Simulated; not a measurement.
# Si2TeS3: what a guessed cell relaxes into, part 2 of 2

The task: take a trial cell of Si2TeS3 to zero force and stress.

DFT PBE, scalar-relativistic, plane waves, PAW.

### Step 4. Full relaxation

The end of the coarse run is made exact in the group found at a tolerance of 0.06 Å and reduced to its primitive cell.

Input file input.yaml:

```yaml
crystal:
  lattice:
    - [6.4040952295, 0.0, 0.0]
    - [-3.2020476148, 5.546109157, 0.0]
    - [0.0, 0.0, 3.1642122232]
  atoms:
    - { symbol: Si, position: [0.3333333333, 0.6666666667, 0.0] }
    - { symbol: Si, position: [0.6666666667, 0.3333333333, 0.0] }
    - { symbol: Te, position: [0.0, 0.0, 0.0] }
    - { symbol: S, position: [0.5, 0.0, 0.5] }
    - { symbol: S, position: [0.0, 0.5, 0.5] }
    - { symbol: S, position: [0.5, 0.5, 0.5] }
basis:
  ecutwfc: 420
kpoints:
  mp_grid: { grid: [6, 6, 12] }
hamiltonian:
  xc: pbe
scf:
  occupations: { method: gaussian, width: 0.1 }
output:
  forces: true
  stress: true
  eigenvalues: true
relax:
  adjacent_minimum: "off"
  f_tol: 0.01
  max_steps: 80
  cell: { stress_tol: 0.05 }
```

Started as:

```sh
$ dft run input.yaml --threads 1 --pin off --max-ram 2048MiB --backend cpu --events-out ev --progress --plain --runs-dir out
```

What it wrote (excerpt; [...] marks lines left out):

```text
Warning: RAYON_NUM_THREADS=1 ignored (pool sized by the plan → 1); use --threads N
[...]
Pseudopotentials: kind: paw
Pseudopotential: Si, paw, valence charge 4, recommended cutoff 420 eV (normal), Si.paw
Pseudopotential: Te, paw, valence charge 16, recommended cutoff 420 eV (normal), Te.paw
Pseudopotential: S, paw, valence charge 6, recommended cutoff 420 eV (normal), S.paw
Functional definition: PBE
[...]
Crystal: 6 atoms, lattice volume = 112.386 Å³
Basis set: ecut = 420 eV, 2195 PW (Γ), exchange–correlation on 90×90×48 points (8 copies of the dense FFT grid, shifted against one another)
Bands: 27, of which v1, the nominal top of the filled ones, is band 21 counted from 1 (20 counted from 0)
Symmetry: 24 space group operations
Space group: P6/mmm (ITA 191), of the structure as read, at distance tolerance 4.8e-5 Å
k-points: 49 of 432
[...]
       -0.000000      -0.030407       0.000000
        0.000000       0.000000       0.042835
  P = ⅓ Tr σ = -0.0060 GPa (-0.060 kbar)
--- Band table (eV; the first three rows and the last of 49) ---
[... band rows left out ...]
[...]
--- Relaxed structure (1 steps of the walk, 1 accepted, 1 SCFs on fresh bases) ---
  F+E_penalty+E_count = -10956.63441853 eV   max|allowed force component| = 8.674e-18 eV/Å   (the final SCF, on the basis selected at the relaxed cell)
  cell:  # Å, volume = 112.3859 Å³
    - [6.404095229498998, 2.886763267777035e-11, 0.0]
    - [-3.202047614774499, 5.546109156986434, 0.0]
    - [0.0, 0.0, 3.1642122232]
  atoms:
    - { symbol: Si, position: [0.33333333333333337, 0.6666666666666669, 0.0] }
    - { symbol: Si, position: [0.6666666666666669, 0.33333333333333337, 0.0] }
    - { symbol: Te, position: [0.0, 0.0, 0.0] }
    - { symbol: S, position: [0.5, 4.0389678347315804e-28, 0.5000000000000001] }
    - { symbol: S, position: [5.551115123125783e-17, 0.5000000000000001, 0.5000000000000001] }
    - { symbol: S, position: [0.5000000000000001, 0.5, 0.5000000000000001] }
```

It took 22 s on 1 thread of Arm Neoverse V1, shared host; peak memory 0.44 GiB.

Relaxation path:

```csv
step,energy from step 1 (eV/cell),largest force component (eV/Å),pressure (GPa),volume (Å³)
1,0.0000,0.0000,-0.01,112.39
2,0.0000,0.0000,-0.01,112.39
```

Step 1 is the start. Step 2 repeats the geometry before it on a plane-wave basis chosen anew for that cell, so its energy need not be comparable with the rows above.

|  | before | after | change |
| --- | --- | --- | --- |
| a (Å) | 6.404 | 6.404 | 0.0 % |
| b (Å) | 6.404 | 6.404 | 0.0 % |
| c (Å) | 3.164 | 3.164 | 0.0 % |
| volume (Å³/atom) | 18.73 | 18.73 | 0.0 % |
| shortest distance (Å) | 2.433 | 2.433 | 0.0 % |
| space group (0.01 Å) | P6/mmm | P6/mmm | same |

Forces and stress were held to the start's 24 operations: a distortion of lower symmetry was not tested.

### Step 5. A run with other settings

input.yaml, as its differences from that of step 4:

```diff
@@ -15,3 +15,3 @@
 kpoints:
-  mp_grid: { grid: [6, 6, 12] }
+  mp_grid: { grid: [1, 1, 1] }
 hamiltonian:
@@ -20,10 +20,6 @@
   occupations: { method: gaussian, width: 0.1 }
+  max_iter: 80
 output:
   forces: true
+  eigenvalues: true
   stress: true
-  eigenvalues: true
-relax:
-  adjacent_minimum: "off"
-  f_tol: 0.01
-  max_steps: 80
-  cell: { stress_tol: 0.05 }
```

Started as:

```sh
$ dft run input.yaml --threads 1 --pin off --max-ram 2048MiB --backend cpu --events-out ev --progress --plain --runs-dir out
```

What it wrote (excerpt; [...] marks lines left out):

```text
Warning: RAYON_NUM_THREADS=1 ignored (pool sized by the plan → 1); use --threads N
[...]
[... 5 set-up lines as earlier in the session ...]
[...]
Crystal: 6 atoms, lattice volume = 112.386 Å³
Basis set: ecut = 420 eV, 2195 PW (Γ), exchange–correlation on 90×90×48 points (8 copies of the dense FFT grid, shifted against one another)
Bands: 27, of which v1, the nominal top of the filled ones, is band 21 counted from 1 (20 counted from 0)
[... 2 set-up lines as earlier in the session ...]
k-points: 1
[...]
SCF iter   1: F=—  HF=-10941.445173 eV  |F-HF|=—  |Δ(HF+E_count)|=         —  Δρ=5.88e-2  dr2=4.65e0  ethr=1.77e-3  ⟨swp⟩=6.0  Hψ=126  notcnv=0
[...]
SCF iter   8: F=-10939.963564 eV  HF=-10939.963564 eV  |F-HF|=6.98e-10  |Δ(HF+E_count)|=   1.81e-8  Δρ=2.14e-6  dr2=6.11e-9  ethr=2.38e-10  ⟨swp⟩=4.0  Hψ=87  notcnv=0
[...]
SCF converged after 8 iterations
Free energy (F): -10939.963564 eV
[...]
E sigma→0 (E₀):  -10939.963109 eV
Entropy (-TS):   -0.000911 eV (-0.152 meV/atom)
Fermi energy:    10.398786 eV
[...]
--- Forces (eV/Å), atoms counted from 1 ---
  atom   1  Si    -0.00000000    -0.00000000     0.00000000
  atom   2  Si     0.00000000     0.00000000    -0.00000000
  atom   3  Te    -0.00000000    -0.00000000     0.00000000
  atom   4  S      0.00000000     0.00000000     0.00000000
  atom   5  S     -0.00000000     0.00000000     0.00000000
  atom   6  S      0.00000000    -0.00000000    -0.00000000
[...]
--- Stress (GPa, compression-positive) ---
       55.284303       0.000000       0.000000
        0.000000      55.284303      -0.000000
        0.000000      -0.000000      -6.329783
  P = ⅓ Tr σ = 34.7463 GPa (347.463 kbar)
--- Band table (eV) ---
[... band rows left out ...]
```

Run time: 1.8 s. Hardware: 1 thread of Arm Neoverse V1, shared host; peak memory 0.29 GiB.

### Step 6. Checking the result

This run ends as converged. It gives a pressure of 35 GPa, far from the sound run.

The suspect setting: kpoints.mp_grid.grid is [1, 1, 1]. Band dispersion is ignored when only one k-point is used.

To undo it: set kpoints.mp_grid.grid to [6, 6, 12].

| run | ending | energy change | pressure (GPa) | gap (eV) | force (eV/Å) | cycles | time |
| --- | --- | --- | --- | --- | --- | --- | --- |
| step 4 | converged | 0 | 0.0 | 0.00 | 0.00 | - | 22 s |
| altered | converged | +2.78 eV/atom | 34.7 | 0.45 | 0.00 | 8 | 1.8 s |

Changing the k-point mesh moves the energy by +2.78 eV/atom, and the pressure goes from 0.0 to 34.7 GPa and a gap of 0.45 eV opens on the mesh. The energy is not variational in the mesh, so the sign tells nothing. A gap read on a mesh depends on which points the mesh holds, and a coarse mesh shifts the density too.

### Step 7. Summary of results

What follows sums up all 2 parts. Changes of volume or cell count from the first structure of part 1.

| quantity | value |
| --- | --- |
| symmetry at the end (tolerance 0.05 Å) | space group P6/mmm (No. 191) |
| conventional cell | a = 6.404 Å, b = 6.404 Å, c = 3.164 Å, α = 90.00°, β = 90.00°, γ = 120.00° |
| volume | 18.73 Å³/atom |
| energy over the elements | +0.19 eV/atom |
| gap on the mesh | none (metal) |

What this shows: The space group P6/mmm (No. 191) is kept, and the volume per atom shrinks by 8.7 % from the first guess. With a positive formation energy it can't be a ground state. No finished test with a distortion of lower symmetry is shown, so the end may be a saddle point. Spin-orbit coupling is left out for Te.
